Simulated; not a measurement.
# In started on a Cu site and In started on a Cu site in zincblende CuI, 64 atoms, charge 0

Aim: let the atoms about the defect relax, then read the frontier levels by PBEsol and r²SCAN.

Method: density functional theory, PAW datasets, plane waves.

## (1) Starting point

64 atoms (30 Cu, 2 In, 32 I); a = 11.882 Å, b = 11.882 Å, c = 11.882 Å, α = 90.00°, β = 90.00°, γ = 90.00°. All atoms were shaken off their sites by about 0.02 Å along each axis. Defect site 1: (0.500, 0.500, 0.500). Defect site 2: (0.000, 0.500, 0.500).

Steps to follow: (2) PBEsol relaxation at the single k point (¼, ¼, ¼), on 1 × NVIDIA H100 80GB HBM3 with 4 threads of AMD EPYC 7R13; (3) r²SCAN single point at the single k point (¼, ¼, ¼), on 1 × NVIDIA H100 80GB HBM3 with 4 threads of AMD EPYC 7R13.

## (2) Relaxing the atoms with PBEsol

The input, in.yaml:

```yaml
crystal:
  lattice:
    - [11.881670, 0.000000, 0.000000]
    - [0.000000, 11.881670, 0.000000]
    - [0.000000, 0.000000, 11.881670]
  atoms:
    - { symbol: Cu, position: [0.000447, 0.000743, 0.003192] }
    - { symbol: Cu, position: [0.999230, 0.000401, 0.501006] }
    - { symbol: Cu, position: [0.998522, 0.495999, 0.999356] }
    - { symbol: Cu, position: [0.499321, 0.999804, 0.997823] }
    - { symbol: Cu, position: [0.501168, 0.000471, 0.499674] }
    - { symbol: Cu, position: [0.500390, 0.499918, 0.002044] }
    - { symbol: Cu, position: [0.247672, 0.252843, 0.999581] }
    - { symbol: Cu, position: [0.248242, 0.252561, 0.500669] }
    - { symbol: Cu, position: [0.250003, 0.748457, 0.999913] }
    - { symbol: Cu, position: [0.251382, 0.747589, 0.501815] }
    - { symbol: Cu, position: [0.750461, 0.249887, 0.002650] }
    - { symbol: Cu, position: [0.752235, 0.251863, 0.499131] }
    - { symbol: Cu, position: [0.751671, 0.747691, 0.004089] }
    - { symbol: Cu, position: [0.749073, 0.747805, 0.497536] }
    - { symbol: Cu, position: [0.249888, 0.997761, 0.252775] }
    - { symbol: Cu, position: [0.250421, 0.998630, 0.746569] }
    - { symbol: Cu, position: [0.251467, 0.499276, 0.249312] }
    - { symbol: Cu, position: [0.250009, 0.500339, 0.750905] }
    - { symbol: Cu, position: [0.749904, 0.001988, 0.248902] }
    - { symbol: Cu, position: [0.751836, 0.999334, 0.751812] }
    - { symbol: Cu, position: [0.748498, 0.498733, 0.250369] }
    - { symbol: Cu, position: [0.752957, 0.501196, 0.749446] }
    - { symbol: Cu, position: [0.999288, 0.250486, 0.249413] }
    - { symbol: Cu, position: [0.001942, 0.251756, 0.748073] }
    - { symbol: Cu, position: [0.002705, 0.748333, 0.252435] }
    - { symbol: Cu, position: [0.999328, 0.750506, 0.747384] }
    - { symbol: Cu, position: [0.499025, 0.251411, 0.248139] }
    - { symbol: Cu, position: [0.501065, 0.243754, 0.749302] }
    - { symbol: Cu, position: [0.499841, 0.751006, 0.249992] }
    - { symbol: Cu, position: [0.499357, 0.752294, 0.751907] }
    - { symbol: In, position: [0.999328, 0.499545, 0.500401] }
    - { symbol: In, position: [0.500199, 0.500148, 0.499002] }
    - { symbol: I, position: [0.126205, 0.123721, 0.125677] }
    - { symbol: I, position: [0.121228, 0.125679, 0.627053] }
    - { symbol: I, position: [0.128088, 0.623299, 0.123557] }
    - { symbol: I, position: [0.126681, 0.627345, 0.622671] }
    - { symbol: I, position: [0.624214, 0.127245, 0.125752] }
    - { symbol: I, position: [0.623955, 0.124785, 0.626112] }
    - { symbol: I, position: [0.625883, 0.624954, 0.126830] }
    - { symbol: I, position: [0.622991, 0.626532, 0.624941] }
    - { symbol: I, position: [0.375742, 0.374030, 0.128145] }
    - { symbol: I, position: [0.372615, 0.373540, 0.622971] }
    - { symbol: I, position: [0.374426, 0.874243, 0.122592] }
    - { symbol: I, position: [0.374928, 0.876433, 0.624792] }
    - { symbol: I, position: [0.875370, 0.375717, 0.125705] }
    - { symbol: I, position: [0.875292, 0.375394, 0.622953] }
    - { symbol: I, position: [0.875728, 0.875645, 0.125837] }
    - { symbol: I, position: [0.873805, 0.874652, 0.629240] }
    - { symbol: I, position: [0.376639, 0.124809, 0.375491] }
    - { symbol: I, position: [0.372829, 0.120987, 0.873785] }
    - { symbol: I, position: [0.376028, 0.625821, 0.376232] }
    - { symbol: I, position: [0.374584, 0.627362, 0.871604] }
    - { symbol: I, position: [0.873403, 0.126788, 0.375314] }
    - { symbol: I, position: [0.877458, 0.125359, 0.874641] }
    - { symbol: I, position: [0.872594, 0.628061, 0.376682] }
    - { symbol: I, position: [0.873192, 0.628072, 0.873642] }
    - { symbol: I, position: [0.127242, 0.376839, 0.377992] }
    - { symbol: I, position: [0.125082, 0.377188, 0.874369] }
    - { symbol: I, position: [0.126270, 0.875447, 0.376652] }
    - { symbol: I, position: [0.126835, 0.873882, 0.876157] }
    - { symbol: I, position: [0.622426, 0.373485, 0.377801] }
    - { symbol: I, position: [0.625479, 0.377019, 0.876569] }
    - { symbol: I, position: [0.622674, 0.875391, 0.374557] }
    - { symbol: I, position: [0.622766, 0.872963, 0.873765] }
  symmetry: { detect: false }
kpoints:
  mp_grid: { grid: [1, 1, 1], shift: [0.25, 0.25, 0.25] }
hamiltonian:
  xc: pbesol
scf:
  occupations: { method: fermi_dirac, width: 0.01 }
relax:
  f_tol: 0.03
  max_steps: 80
  escape_saddle: false
  adjacent_minimum: "off"
output:
  forces: true
  eigenvalues: true
  populations: true
  write_density: true
  write_potential: true
  elf: true
  volumetric_format: npy
```

Started as:

```bash
$ dft run in.yaml --threads 4 --pin off --max-ram 42750MiB --runs-dir r --events-out ev --progress --plain --backend cuda --devices 0, --max-vram 37GiB
```

Output:

```text
Pseudopotentials: kind: paw
Functional definition: PBEsol
  exchange = pbesol_x
  correlation = pbesol_c
Crystal: 64 atoms, lattice volume = 1677.384 Å³
Basis set: ecut = 420 eV, 32795 PW (Γ), exchange–correlation on 160×160×160 points (8 copies of the dense FFT grid, shifted against one another)
Bands: 684, of which v1, the nominal top of the filled ones, is band 570 counted from 1 (569 counted from 0)
Symmetry: 1 space group operations
k-points: 1
Non-local potential: Cu, projectors of the file, l = 0: 3, l = 1: 2, l = 2: 3, l = 3: 1
Non-local potential: In, projectors of the file, l = 0: 2, l = 1: 2, l = 2: 2, l = 3: 2
Non-local potential: I, projectors of the file, l = 0: 2, l = 1: 2, l = 2: 2, l = 3: 2
PAW form: soft (Blöchl's): semilocal exchange-correlation on the pseudo side does not see the compensation charge
PAW frozen core: Cu, regenerated for the run's functional, and the local potential with it (the file was generated under x = pbe(κ = 0.804, μ = 0.2195149727645171), c = pbe(β = 0.06672455060314922))
PAW frozen core: In, regenerated for the run's functional, and the local potential with it (the file was generated under x = pbe(κ = 0.804, μ = 0.2195149727645171), c = pbe(β = 0.06672455060314922))
PAW frozen core: I, regenerated for the run's functional, and the local potential with it (the file was generated under x = pbe(κ = 0.804, μ = 0.2195149727645171), c = pbe(β = 0.06672455060314922))
PAW one-centre angular grid: Cu, 590 points (default); XC on 64 Gauss nodes
PAW one-centre angular grid: In, 590 points (default); XC on 64 Gauss nodes
PAW one-centre angular grid: I, 590 points (default); XC on 64 Gauss nodes
Initial density: superposition of atomic densities (neutral atoms: chi_scale 0, normalization atom), corrected by the library's trained network
Initial wavefunctions: pseudopotential atomic-orbital guess
Functional: x = pbesol(κ = 0.804, μ = 0.12345679012345678), c = pbesol(β = 0.046)
SCF iter   1: F=—  HF=-446546.012575 eV  |F-HF|=—  |Δ(HF+E_count)|=         —  Δρ=1.06e-2  dr2=2.48e0  ethr=1.77e-3  ⟨swp⟩=7.0  Hψ=2851  notcnv=0  defer=53
preconditioner: auto → Resta (q_TF=auto, 2.558 Å⁻¹)  ε∞=6.6  [insulator: Δε(μ)=0.821 eV  Ē_g=9.216 eV  σ=0.010 eV  W_gap=1.00  n_scr=460 (ndim 8)  ℏωp=21.8 eV  f_vac=0.149  D(μ)=0.00/eV (n_scr^D=0)  ε∞_Penn≈6.6]
SCF iter   2: F=—  HF=-446545.752736 eV  |F-HF|=—  |Δ(HF+E_count)|=   2.60e-1  Δρ=7.75e-3  dr2=7.89e-1  ethr=2.17e-4  ⟨swp⟩=3.0  Hψ=985  notcnv=0  defer=107
SCF iter   3: F=—  HF=-446545.578088 eV  |F-HF|=—  |Δ(HF+E_count)|=   1.75e-1  Δρ=3.44e-3  dr2=2.65e-1  ethr=6.92e-5  ⟨swp⟩=2.0  Hψ=809  notcnv=0  defer=107
SCF iter   4: F=—  HF=-446545.539292 eV  |F-HF|=—  |Δ(HF+E_count)|=   3.88e-2  Δρ=1.22e-3  dr2=4.25e-2  ethr=2.33e-5  ⟨swp⟩=3.0  Hψ=829  notcnv=0  defer=107
SCF iter   5: F=—  HF=-446545.520529 eV  |F-HF|=—  |Δ(HF+E_count)|=   1.88e-2  Δρ=3.44e-4  dr2=3.63e-3  ethr=3.72e-6  ⟨swp⟩=2.0  Hψ=1042  notcnv=0  defer=107
SCF iter   6: F=—  HF=-446545.530610 eV  |F-HF|=—  |Δ(HF+E_count)|=   1.01e-2  Δρ=5.69e-4  dr2=3.49e-3  ethr=3.18e-7  ⟨swp⟩=2.0  Hψ=1149  notcnv=0  defer=107
SCF iter   7: F=—  HF=-446545.529872 eV  |F-HF|=—  |Δ(HF+E_count)|=   7.39e-4  Δρ=7.99e-5  dr2=1.26e-4  ethr=3.06e-7  ⟨swp⟩=2.0  Hψ=1139  notcnv=0  defer=107
SCF iter   8: F=—  HF=-446545.529928 eV  |F-HF|=—  |Δ(HF+E_count)|=   5.61e-5  Δρ=3.68e-5  dr2=2.50e-5  ethr=1.11e-8  ⟨swp⟩=2.0  Hψ=1049  notcnv=0  defer=107
SCF iter   9: F=-446545.529915 eV  HF=-446545.529937 eV  |F-HF|=2.27e-5  |Δ(HF+E_count)|=   9.50e-6  Δρ=4.10e-5  dr2=1.78e-5  ethr=1.97e-9  ⟨swp⟩=23.0  Hψ=8098  notcnv=0
SCF 1 converged in 9 iterations: F = -446545.529915 eV  dr2 = 1.78e-5
relax step   1: F+E_penalty+E_count = -446545.52991479 eV  Δ(F+E_penalty+E_count) = +0.000e0 eV  max|allowed force component| = 2.755e0 eV/Å  Δτ_max = 0.0000 Å  (9 SCF iters, dr2 threshold 2.25e-5 eV, accepted)
[... from here on, the SCF cycles and remarks between the steps are left out ...]
relax step   2: F+E_penalty+E_count = -446550.03304563 eV  Δ(F+E_penalty+E_count) = -4.503e0 eV  max|allowed force component| = 1.456e0 eV/Å  Δτ_max = 0.1949 Å  (8 SCF iters, dr2 threshold 1.00e-4 eV, accepted)
relax step   3: F+E_penalty+E_count = -446552.33537342 eV  Δ(F+E_penalty+E_count) = -2.302e0 eV  max|allowed force component| = 4.812e-1 eV/Å  Δτ_max = 0.1947 Å  (8 SCF iters, dr2 threshold 1.00e-4 eV, accepted)
relax step   4: F+E_penalty+E_count = -446552.93414247 eV  Δ(F+E_penalty+E_count) = -5.988e-1 eV  max|allowed force component| = 2.268e-1 eV/Å  Δτ_max = 0.2000 Å  (8 SCF iters, dr2 threshold 2.53e-5 eV, accepted)
relax step   5: F+E_penalty+E_count = -446553.09232705 eV  Δ(F+E_penalty+E_count) = -1.582e-1 eV  max|allowed force component| = 1.354e-1 eV/Å  Δτ_max = 0.1961 Å  (9 SCF iters, dr2 threshold 5.62e-6 eV, accepted)
relax step   6: F+E_penalty+E_count = -446553.16908678 eV  Δ(F+E_penalty+E_count) = -7.676e-2 eV  max|allowed force component| = 1.735e-1 eV/Å  Δτ_max = 0.1954 Å  (10 SCF iters, dr2 threshold 4.08e-6 eV, accepted)
relax step   7: F+E_penalty+E_count = -446553.28058337 eV  Δ(F+E_penalty+E_count) = -1.115e-1 eV  max|allowed force component| = 1.733e-1 eV/Å  Δτ_max = 0.1915 Å  (8 SCF iters, dr2 threshold 1.07e-5 eV, accepted)
relax step   8: F+E_penalty+E_count = -446553.42375259 eV  Δ(F+E_penalty+E_count) = -1.432e-1 eV  max|allowed force component| = 1.596e-1 eV/Å  Δτ_max = 0.1984 Å  (7 SCF iters, dr2 threshold 2.99e-5 eV, accepted)
relax step   9: F+E_penalty+E_count = -446553.55060171 eV  Δ(F+E_penalty+E_count) = -1.268e-1 eV  max|allowed force component| = 1.373e-1 eV/Å  Δτ_max = 0.1985 Å  (7 SCF iters, dr2 threshold 2.16e-5 eV, accepted)
relax step  10: F+E_penalty+E_count = -446553.65484461 eV  Δ(F+E_penalty+E_count) = -1.042e-1 eV  max|allowed force component| = 9.998e-2 eV/Å  Δτ_max = 0.2000 Å  (7 SCF iters, dr2 threshold 1.39e-5 eV, accepted)
relax step  11: F+E_penalty+E_count = -446553.71961545 eV  Δ(F+E_penalty+E_count) = -6.477e-2 eV  max|allowed force component| = 5.001e-2 eV/Å  Δτ_max = 0.2000 Å  (8 SCF iters, dr2 threshold 5.30e-6 eV, accepted)
relax step  12: F+E_penalty+E_count = -446553.73242052 eV  Δ(F+E_penalty+E_count) = -1.281e-2 eV  max|allowed force component| = 2.108e-2 eV/Å  Δτ_max = 0.0733 Å  (10 SCF iters, accepted)
relax step  13: F+E_penalty+E_count = -446553.73071480 eV  Δ(F+E_penalty+E_count) = +1.706e-3 eV  max|allowed force component| = 7.384e-2 eV/Å  Δτ_max = 0.0509 Å  (9 SCF iters, rejected (line search))
relax step  14: F+E_penalty+E_count = -446553.73374906 eV  Δ(F+E_penalty+E_count) = -1.329e-3 eV  max|allowed force component| = 1.865e-2 eV/Å  Δτ_max = 0.0247 Å  (8 SCF iters, accepted)
SCF converged after 8 iterations
Free energy (F): -446553.733749 eV
Harris-Foulkes:  -446553.733749 eV  (|F-HF|=5.11e-8)
Internal energy: -446553.733749 eV  (E = F + TS)
E sigma→0 (E₀):  -446553.733749 eV
Fermi energy:    9.932678 eV
--- Per-component energies (eV) ---
  E_band       = -26027.362936
  E_kinetic    = 15597.666796
  E_local      = -233834.187415  (includes V_loc(G=0)·N_el)
  E_nonlocal   = 10032.925255
  E_hartree    = 108973.910925
  E_xc         = -7124.274119
  E_vxc        = -7716.303230  (∫ρ·V_xc dr)
  E_paw        = -208868.020851  (= ΣΔE_a)
  E_vpaw       = -28055.342145  (= ΣTr[D̂ρ^β])
  E_aug_tail   = 0.009384  (compensation charges beyond the density's cutoff)
  E_ewald      = -131351.610140
  E_core_change = 19.846417  (= ΣΔE_core)
  E_smearing   = -0.000000  (= −TS)
  E_closure    = 0.000000  (closes the sum)
  Σ components = -446553.733749   (vs F -446553.733749, Δ=0.00e0)
--- Forces (eV/Å), atoms counted from 1 ---
  atom   1  Cu     0.00101392     0.00071248     0.00099800
  atom   2  Cu     0.00036267     0.00055932     0.00117268
[... 5 atoms left out ...]
  atom   8  Cu    -0.00059845    -0.00265237    -0.00297847
[... 1 atom left out ...]
  atom  10  Cu    -0.00004998     0.00134999    -0.00315581
[... 6 atoms left out ...]
  atom  17  Cu    -0.00024846    -0.00296397    -0.00239620
[... 13 atoms left out ...]
  atom  31  In    -0.00854405    -0.01029041    -0.01261023
  atom  32  In    -0.00230582    -0.01219835    -0.01369892
[... 3 atoms left out ...]
  atom  36  I      0.00061346     0.00277284     0.00265711
[... 5 atoms left out ...]
  atom  42  I     -0.00135973    -0.00237613     0.01864965
[... 3 atoms left out ...]
  atom  46  I     -0.00179501    -0.00254624     0.01844741
[... 4 atoms left out ...]
  atom  51  I     -0.00113516     0.01696990    -0.00235819
[... 3 atoms left out ...]
  atom  55  I     -0.00118039     0.01560440    -0.00228986
[... 1 atom left out ...]
  atom  57  I      0.01583323    -0.00249030    -0.00268602
[... 3 atoms left out ...]
  atom  61  I      0.01270896    -0.00119209    -0.00136290
[... 3 atoms left out ...]
  max |Σ_I F_I| component: 3.00e-5 eV/Å
--- Band table (eV) ---
  k-point 0: bands = [... 558 lower levels ..., "8.3289", "8.3640", "8.3743", "8.4281", "8.4594", "8.5428", "8.5703", "8.5881", "8.7221", "8.8624", "8.8692", "8.9620", "10.9038", "10.9364", "11.2725", "11.3092", "11.4183", "11.5518", "11.6798", "11.6886", "11.7411", "11.8053", "11.8726", "11.8834", ... 102 higher levels ...]
--- Relaxed structure (14 steps of the walk, 13 accepted, 0 SCFs on fresh bases) ---
  F+E_penalty+E_count = -446553.73374906 eV   max|allowed force component| = 1.865e-2 eV/Å
  atoms:
    - { symbol: Cu, position: [0.005990381251114895, -0.001622326043984941, -0.0014720222945986694] }
    - { symbol: Cu, position: [1.0012288685041109, -0.001231420694832536, 0.5093171367238714] }
[... 5 atoms left out ...]
    - { symbol: Cu, position: [0.26513361501485927, 0.24476082662472295, 0.5158107202554972] }
[... 1 atom left out ...]
    - { symbol: Cu, position: [0.2376838979948774, 0.7570859252831049, 0.514672028217203] }
[... 6 atoms left out ...]
    - { symbol: Cu, position: [0.26512666288329356, 0.5156631364347619, 0.24491688329421996] }
[... 13 atoms left out ...]
    - { symbol: In, position: [0.9224595412609459, 0.4167078219462717, 0.4168709075476423] }
    - { symbol: In, position: [0.42237438116552356, 0.41671325969063217, 0.41688259750871626] }
[... 3 atoms left out ...]
    - { symbol: I, position: [0.11472053177663401, 0.616148293400289, 0.6162977623360758] }
[... 5 atoms left out ...]
    - { symbol: I, position: [0.3646221330105939, 0.36541988564638894, 0.6634531882293296] }
[... 8 atoms left out ...]
    - { symbol: I, position: [0.36461896201334865, 0.6633183080696419, 0.36556835850813213] }
[... 5 atoms left out ...]
    - { symbol: I, position: [0.16385657409079774, 0.35685685817075835, 0.35701183399227415] }
[... 7 atoms left out; the next input holds them all, rounded ...]
--- Löwdin populations: 64 sites ---
  site symbol       q [e]
     0     Cu     18.5456
     1     Cu     18.5452
[... 5 atoms left out ...]
     7     Cu     18.5136
[... 1 atom left out ...]
     9     Cu     18.5470
[... 6 atoms left out ...]
    16     Cu     18.5136
[... 13 atoms left out ...]
    30     In     13.2604
    31     In     13.2605
[... 3 atoms left out ...]
    35      I     17.2575
[... 5 atoms left out ...]
    41      I     17.1824
[... 8 atoms left out ...]
    50      I     17.1825
[... 5 atoms left out ...]
    56      I     17.1089
[... 7 atoms left out ...]
  spilling = 0.005441 (of n_electrons = 1140.000000)
```

It took 30 s on 1 × NVIDIA H100 80GB HBM3 with 4 threads of AMD EPYC 7R13, shared host; peak host memory 1.8 GiB.

The walk:

```
accepted step  energy change (eV)  largest force component (eV/Å)  SCF cycles
            1               0.000                           2.755           9
            2              -4.503                           1.456           8
            3              -6.805                           0.481           8
            4              -7.404                           0.227           8
            5              -7.562                           0.135           9
            6              -7.639                           0.174          10
            7              -7.751                           0.173           8
            8              -7.894                           0.160           7
            9              -8.021                           0.137           7
           10              -8.125                           0.100           7
           11              -8.190                           0.050           8
           12              -8.203                           0.021          10
           13              -8.204                           0.019           8
```

Largest shifts, less the median shift:

```
atom  shift (Å)      dx      dy      dz
In32      1.703  -0.945  -1.005  -0.998
In31      1.702  -0.933  -0.998  -1.015
 I61      0.584   0.473  -0.212  -0.270
 I57      0.556   0.415  -0.251  -0.272
 I46      0.499  -0.146  -0.132   0.459
 I42      0.485  -0.115  -0.110   0.458
 I51      0.482  -0.155   0.432  -0.149
 I55      0.449  -0.115   0.405  -0.155
```

Neighbours of the placed atom In32, before and after:

```
atom  before (Å)  after (Å)  own shift (Å)
Cu27       4.198      2.935          0.058
 Cu8       4.197      3.008          0.285
Cu17       4.188      3.008          0.259
 I61       2.539      3.041          0.586
 I42       2.594      3.070          0.500
 I51       2.556      3.071          0.483
 I57       4.884      3.232          0.555
 I49       4.919      3.576          0.090
```

Top filled level 8.962 eV, lowest empty level 10.904 eV: 1.94 eV apart at the single k point (¼, ¼, ¼).

Density in a lattice plane of the grid's cell (edges 11.88 and 11.88 Å, at 0.417 of the third edge), which holds In.

Values in e/Å³, 12 rows by 12 columns:
```
 0.17  1.26  1.38  0.12  0.02  0.03  0.17  1.26  1.38  0.12  0.02  0.03
 0.08  0.79  0.94  0.16  0.04  0.02  0.08  0.79  0.94  0.16  0.04  0.02
 0.04  0.07  0.14  0.21  0.37  0.22  0.04  0.07  0.14  0.21  0.37  0.22
 0.08  0.01  0.03  0.19  1.78  0.94  0.07  0.01  0.03  0.19  1.78  0.94
 0.05  0.01  0.01  0.06  0.38  0.33  0.05  0.01  0.01  0.06  0.38  0.33
 0.13  0.04  0.05  0.05  0.13  0.53  0.13  0.04  0.05  0.05  0.13  0.53
 0.72  0.25  0.67  0.19  0.41 12.56  0.71  0.25  0.67  0.19  0.40 12.56
 0.16  0.35  1.33  0.36  0.15  0.52  0.16  0.35  1.33  0.36  0.15  0.52
 0.04  0.07  0.20  0.22  0.17  0.12  0.04  0.07  0.20  0.22  0.17  0.12
 0.12  0.02  0.03  0.13  0.90  1.05  0.12  0.02  0.03  0.13  0.90  1.05
 0.20  0.04  0.02  0.08  0.92  1.42  0.20  0.04  0.02  0.08  0.92  1.42
 0.22  0.21  0.14  0.04  0.10  0.19  0.22  0.21  0.14  0.04  0.10  0.19
```
Columns run along the first of these edges and rows up along the second, over one cell in 12 and 12 even steps from the bottom left corner. Atoms in the plane (fractional): In at (0.92, 0.42), In at (0.42, 0.42).

ELF in the same plane.

Ten even steps from '0' (0.00) to '9' (0.76):
```
268888300012268888300012
587468610001587468610001
487678410000487678410000
168884222310168884222310
013432248884013432248884
300012488789300012488789
500001687689500001687689
200000488898200000488898
100000035542100000035542
311231012333311231012333
325998313301325998313301
339988623200339988623200
338878733344338878733344
127888521233127888521233
003664223331003664223331
300011248887300011248887
610001488578610001488578
610000487468610000487468
221100178887221100178887
125763014652125763014652
```
Columns run along the first of these edges and rows up along the second, over one cell in 24 and 20 even steps from the bottom left corner. Atoms in the plane (fractional): In at (0.92, 0.42), In at (0.42, 0.42).

Both are smooth fields of the valence electrons: close to the nuclei they are not physical.

The highest ELF values outside the cores: 0.81 beside I, off the lines to its neighbours, 1.4 Å from I; 0.68 on the I–Cu line, 1.2 Å from I.

[end of part 1 of 2]
